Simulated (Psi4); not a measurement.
# SnCl4 (SMILES [Cl][Sn]([Cl])([Cl])[Cl]): B3LYP/def2-SVP (core potential), part 2 of 2

Psi4 1.11.

**3. The triplet: a single-point energy at UB3LYP/def2-SVP (core potential)**

cl4sn.xyz

```xyz
5
Cl4Sn
Cl    -1.096620    -0.161700     2.000940
Sn    -0.000010     0.000000    -0.000030
Cl     1.898840    -1.273760     0.066050
Cl    -1.361990    -0.748170    -1.678550
Cl     0.559780     2.183620    -0.388420
```

run_ase.py

```python
import numpy as np
from ase.calculators.psi4 import Psi4
from ase.io import read

mol = read('cl4sn.xyz')
calc = Psi4(atoms=mol, method='b3lyp', basis='def2-SVP', memory='2200MB', num_threads=1, charge=0, multiplicity=3, label='cl4sn', reference='uks')
calc.psi4.set_options({'puream': True, 'e_convergence': 1e-09, 'd_convergence': 1e-08, 'scf_type': 'pk', 'dft_radial_points': 99, 'dft_spherical_points': 590, 'maxiter': 100})
mol.calc = calc

print(f'energy: {mol.get_potential_energy():.6f} eV')
```

Run with:

```bash
$ python run_ase.py
```

cl4sn.dat:

```text
=> Loading Basis Set <=

    Name: DEF2-SVP
    Role: ORBITAL
    Keyword: BASIS

    !!!  WARNING: ECP capability is in beta. Please check occupations closely.  !!!

         ---------------------------------------------------------
                                   SCF
                              UKS Reference
                        1 Threads,   2098 MiB Core
         ---------------------------------------------------------

  ==> Geometry <==

    Molecular point group: c1
    Full point group: C1

    Geometry (in Angstrom), charge = 0, multiplicity = 3:

       Center              X                  Y                   Z               Mass
    ------------   -----------------  -----------------  -----------------  -----------------
         CL          -1.096616730536    -0.161698653893     2.000951154499    34.968852682000
         SN          -0.000006730536     0.000001346107    -0.000018845501   119.902201630000
         CL           1.898843269464    -1.273758653893     0.066061154499    34.968852682000
         CL          -1.361986730536    -0.748168653893    -1.678538845501    34.968852682000
         CL           0.559783269464     2.183621346107    -0.388408845501    34.968852682000

  Running in c1 symmetry.

  Rotational constants: A =      0.03455  B =      0.03455  C =      0.03455 [cm^-1]
  Rotational constants: A =   1035.78294  B =   1035.77697  C =   1035.76596 [MHz]
  Nuclear repulsion =  591.733398551291884

  Charge       = 0
  Multiplicity = 3
  Electrons    = 90
  Nalpha       = 46
  Nbeta        = 44

  ==> Algorithm <==

  SCF Algorithm Type is PK.
  DIIS enabled.
  MOM disabled.
  Fractional occupation disabled.
  Guess Type is SAD.
  Energy threshold   = 1.00e-09
  Density threshold  = 1.00e-08
  Integral threshold = 1.00e-12

  ==> Primary Basis <==

  Basis Set: DEF2-SVP
    Blend: DEF2-SVP
    Number of shells: 42
    Number of basis functions: 98
    Number of Cartesian functions: 104
    Spherical Harmonics?: true
    Max angular momentum: 2

  Core potential: DEF2-SVP
    Number of shells: 4
    Number of ECP primitives: 18
    Number of ECP core electrons: 28
    Max angular momentum: 3

  ==> DFT Potential <==

   => LibXC <=

    Version 7.1.2

   => Composite Functional: B3LYP <=

    B3LYP Hyb-GGA Exchange-Correlation Functional

    Deriv               =              1
    GGA                 =           TRUE
    Meta                =          FALSE

    Exchange Hybrid     =           TRUE
    MP2 Hybrid          =          FALSE

   => Exchange Functionals <=

    0.0800   Slater exchange
    0.7200         Becke 88

   => Exact (HF) Exchange <=

    0.2000               HF

   => Correlation Functionals <=

    0.1900   Vosko, Wilk & Nusair (VWN5_RPA)
    0.8100   Lee, Yang & Parr

   => LibXC Density Thresholds  <==

    XC_HYB_GGA_XC_B3LYP:  1.00E-15

   => Molecular Quadrature <=

    Radial Scheme          =       TREUTLER
    Pruning Scheme         =           NONE
    Nuclear Scheme         =       TREUTLER

    Blocking Scheme        =         OCTREE
    BS radius alpha        =              1
    Pruning alpha          =              1
    Radial Points          =             99
    Spherical Points       =            590
    Total Points           =         271179
    Total Blocks           =           2139
    Max Points             =            256
    Max Functions          =             86
    Weights Tolerance      =       1.00E-15

  ==> Integral Setup <==

  Using in-core PK algorithm.
   Calculation information:
      Number of atoms:                   5
      Number of AO shells:              42
      Number of primitives:             95
      Number of atomic orbitals:       104
      Number of basis functions:        98

      Integral cutoff                 1.00e-12
      Number of threads:                 1

  Performing in-core PK
  Using 23537052 doubles for integral storage.
  We computed 288554 shell quartets total.
  Whereas there are 408156 unique shell quartets.

  ==> DiskJK: Disk-Based J/K Matrices <==

    J tasked:                  Yes
    K tasked:                  Yes
    wK tasked:                  No
    Memory [MiB]:             1100
    Schwarz Cutoff:          1E-12

  Cached 100.0% of DFT collocation blocks in 0.462 [GiB].

  Minimum eigenvalue in the overlap matrix is 2.4392499122E-02.
  Reciprocal condition number of the overlap matrix is 7.0904979421E-03.
    Using symmetric orthogonalization.

  ==> Pre-Iterations <==

  SCF Guess: Superposition of Atomic Densities via on-the-fly atomic UHF (no occupation information).

   -------------------------
    Irrep   Nso     Nmo
   -------------------------
     A         98      98
   -------------------------
    Total      98      98
   -------------------------

  ==> Iterations <==

                        Total Energy        Delta E     RMS |[F,P]|

   @UKS iter SAD: -2053.72133584115636   -2.05372e+03   0.00000e+00
   @UKS iter   1: -2054.52862860310643   -8.07293e-01   4.51180e-03 DIIS/ADIIS
   @UKS iter   2: -2054.37541047746572    1.53218e-01   6.03860e-03 DIIS/ADIIS
   @UKS iter   3: -2054.55768856775785   -1.82278e-01   3.11206e-03 DIIS/ADIIS
   @UKS iter   4: -2054.62468059910907   -6.69920e-02   8.44150e-04 DIIS/ADIIS
   @UKS iter   5: -2054.62649260143507   -1.81200e-03   8.87395e-04 DIIS/ADIIS
   @UKS iter   6: -2054.63132159424958   -4.82899e-03   5.08891e-04 DIIS/ADIIS
   @UKS iter   7: -2054.63221346892078   -8.91875e-04   4.04428e-04 DIIS/ADIIS
   @UKS iter   8: -2054.63300477372741   -7.91305e-04   2.71811e-04 DIIS/ADIIS
   @UKS iter   9: -2054.63348817886799   -4.83405e-04   1.64042e-04 DIIS/ADIIS
[... 22 lines of further cycles ...]
   @UKS iter  32: -2054.63443837896966   -1.91985e-08   3.81026e-07 DIIS
   @UKS iter  33: -2054.63443840271839   -2.37487e-08   2.67840e-07 DIIS
   @UKS iter  34: -2054.63443841119033   -8.47194e-09   2.10987e-07 DIIS
   @UKS iter  35: -2054.63443843071900   -1.95287e-08   2.67931e-07 DIIS
   @UKS iter  36: -2054.63443846015980   -2.94408e-08   2.21380e-07 DIIS
   @UKS iter  37: -2054.63443846221071   -2.05091e-09   1.72037e-07 DIIS
   @UKS iter  38: -2054.63443846372002   -1.50931e-09   7.19294e-08 DIIS
   @UKS iter  39: -2054.63443846416340   -4.43379e-10   2.57925e-08 DIIS
   @UKS iter  40: -2054.63443846446307   -2.99679e-10   2.04817e-08 DIIS
   @UKS iter  41: -2054.63443846460905   -1.45974e-10   4.45062e-09 DIIS
  Energy and wave function converged.

  ==> Post-Iterations <==

   Electrons on quadrature grid:
      Nalpha   =   46.0000004864 ; deviation = 4.864e-07
      Nbeta    =   44.0000005213 ; deviation = 5.213e-07
      Ntotal   =   90.0000010077 ; deviation = 1.008e-06

   @Spin Contamination Metric:   3.661817696E-03
   @S^2 Expected:                2.000000000E+00
   @S^2 Observed:                2.003661818E+00
   @S   Expected:                1.000000000E+00
   @S   Observed:                1.000000000E+00

    Orbital Energies [Eh]
    ---------------------

    Alpha Occupied:

       1A   -101.524187     2A   -101.524115     3A   -101.524113
       4A   -101.524103     5A     -9.479973     6A     -9.479924
       7A     -9.479921     8A     -9.479912     9A     -7.244981
      10A     -7.244966    11A     -7.244965    12A     -7.244955
      13A     -7.244778    14A     -7.244770    15A     -7.244760
      16A     -7.244747    17A     -7.238578    18A     -7.238564
      19A     -7.238559    20A     -7.238549    21A     -5.147278
      22A     -3.488437    23A     -3.488436    24A     -3.488337
      25A     -1.080901    26A     -1.080900    27A     -1.080899
      28A     -1.073128    29A     -1.072840    30A     -0.865083
      31A     -0.834300    32A     -0.834295    33A     -0.834227
      34A     -0.535524    35A     -0.420011    36A     -0.420011
      37A     -0.417870    38A     -0.371250    39A     -0.363879
      40A     -0.363873    41A     -0.356989    42A     -0.356383
      43A     -0.353947    44A     -0.343513    45A     -0.343509
      46A     -0.162198

    Alpha Virtual:

      47A      0.005211    48A      0.005220    49A      0.007876
      50A      0.115853    51A      0.189036    52A      0.189038
      53A      0.190558    54A      0.281645    55A      0.287103
      56A      0.406892    57A      0.407473    58A      0.407480
      59A      0.567528    60A      0.567537    61A      0.567559
      62A      0.639601    63A      0.713600    64A      0.721844
      65A      0.721846    66A      0.737703    67A      0.737705
      68A      0.739234    69A      0.739304    70A      0.741180
      71A      0.741332    72A      0.741332    73A      0.742191
      74A      0.763310    75A      0.763312    76A      0.770030
      77A      0.774619    78A      0.782263    79A      0.792946
      80A      0.873886    81A      0.881933    82A      0.881934
      83A      0.893155    84A      0.893164    85A      0.893840
      86A      1.027239    87A      1.027240    88A      1.028882
      89A      1.032722    90A      1.038612    91A      1.251934
      92A      1.268820    93A      1.269455    94A      1.269470
      95A     15.079459    96A     15.079555    97A     15.079729
      98A     51.653994

    Beta Occupied:

       1A   -101.520853     2A   -101.520782     3A   -101.520780
       4A   -101.520770     5A     -9.476757     6A     -9.476709
       7A     -9.476707     8A     -9.476698     9A     -7.239729
      10A     -7.239714    11A     -7.239713    12A     -7.239704
      13A     -7.238117    14A     -7.238111    15A     -7.238099
      16A     -7.238089    17A     -7.236586    18A     -7.236573
      19A     -7.236568    20A     -7.236558    21A     -5.143720
      22A     -3.485723    23A     -3.485723    24A     -3.485592
      25A     -1.076503    26A     -1.076489    27A     -1.076487
      28A     -1.068837    29A     -1.068490    30A     -0.845203
      31A     -0.812964    32A     -0.812963    33A     -0.812949
      34A     -0.517479    35A     -0.402551    36A     -0.401172
      37A     -0.401171    38A     -0.349878    39A     -0.343312
      40A     -0.338719    41A     -0.338717    42A     -0.335634
      43A     -0.326113    44A     -0.326109

    Beta Virtual:

      45A     -0.290718    46A     -0.094650    47A      0.021789
      48A      0.022081    49A      0.022090    50A      0.119434
      51A      0.196891    52A      0.196893    53A      0.198042
      54A      0.290544    55A      0.291569    56A      0.416853
      57A      0.416859    58A      0.417581    59A      0.576280
      60A      0.576406    61A      0.576413    62A      0.648064
      63A      0.737247    64A      0.737247    65A      0.738411
      66A      0.756931    67A      0.756933    68A      0.756949
      69A      0.757388    70A      0.757538    71A      0.758613
      72A      0.758958    73A      0.758960    74A      0.784067
      75A      0.784670    76A      0.784670    77A      0.792775
      78A      0.803140    79A      0.804226    80A      0.889722
      81A      0.889725    82A      0.890361    83A      0.908204
      84A      0.908212    85A      0.908276    86A      1.039572
      87A      1.039648    88A      1.039652    89A      1.045434
      90A      1.045872    91A      1.263813    92A      1.281137
      93A      1.281150    94A      1.281296    95A     15.083749
      96A     15.083847    97A     15.084107    98A     51.652620

    Final Occupation by Irrep:
              A
    DOCC [    44 ]
    SOCC [     2 ]
    NA   [    46 ]
    NB   [    44 ]

  @UKS Final Energy: -2054.63443846460905

   => Energetics <=

    Nuclear Repulsion Energy =            591.7333985512918844
    One-Electron Energy =               -4098.3226185703733790
    Two-Electron Energy =                1557.8357856080663169
    DFT Exchange-Correlation Energy =    -105.8810040535938555
    Empirical Dispersion Energy =           0.0000000000000000
    VV10 Nonlocal Energy =                  0.0000000000000000
    Total Energy =                      -2054.6344384646090475

  UHF NO Occupations:
  HONO-2 :   44  A 1.9995352
  HONO-1 :   45  A 1.0000000
  HONO-0 :   46  A 1.0000000
  LUNO+0 :   47  A 0.0004648
  LUNO+1 :   48  A 0.0004646
  LUNO+2 :   49  A 0.0002427
  LUNO+3 :   50  A 0.0001593

Computation Completed

Properties will be evaluated at   0.000000,   0.000000,   0.000000 [a0]

Properties computed using the SCF density matrix

 Multipole Moments:

 ------------------------------------------------------------------------------------
     Multipole            Electronic (a.u.)      Nuclear  (a.u.)        Total (a.u.)
 ------------------------------------------------------------------------------------

 L = 1.  Multiply by 2.5417464519 to convert [e a0] to [Debye]
 Dipole X            :         -0.0004053            0.0004616            0.0000563
 Dipole Y            :          0.0001245           -0.0000923            0.0000322
 Dipole Z            :         -0.0011880            0.0012924            0.0001044
 Magnitude           :                                                    0.0001229

 ------------------------------------------------------------------------------------

	total time  =         26 seconds =       0.43 minutes
```

Standard output:

```text
energy: -55909.450844 eV
```

Run time: 27 s. Hardware: 1 thread of Intel Xeon 6975P-C (Granite Rapids), shared host; peak memory 0.89 GiB.

**4. Outcome**

What follows sums up all 2 parts.

At B3LYP/def2-SVP (core potential):

```
                                        quantity           value
                           singlet: total energy  -2054.80801 Eh
                          singlet: dipole moment          0.00 D
                            singlet: HOMO energy        -9.21 eV
                            singlet: LUMO energy        -3.26 eV
                          singlet: HOMO–LUMO gap         5.95 eV
               singlet: largest force on an atom      0.882 eV/Å
                           triplet: total energy  -2054.63444 Eh
                          triplet: dipole moment          0.00 D
     triplet: HOMO energy (highest over α and β)        -4.41 eV
                                   triplet: ⟨S²⟩           2.004
vertical energy of the triplet above the singlet        4.723 eV
```

In words: At this shape the triplet lies 4.72 eV (109 kcal/mol) above the singlet. The largest force (singlet) is 0.88 eV/Å: the shape isn't a stationary point for this species at this level.
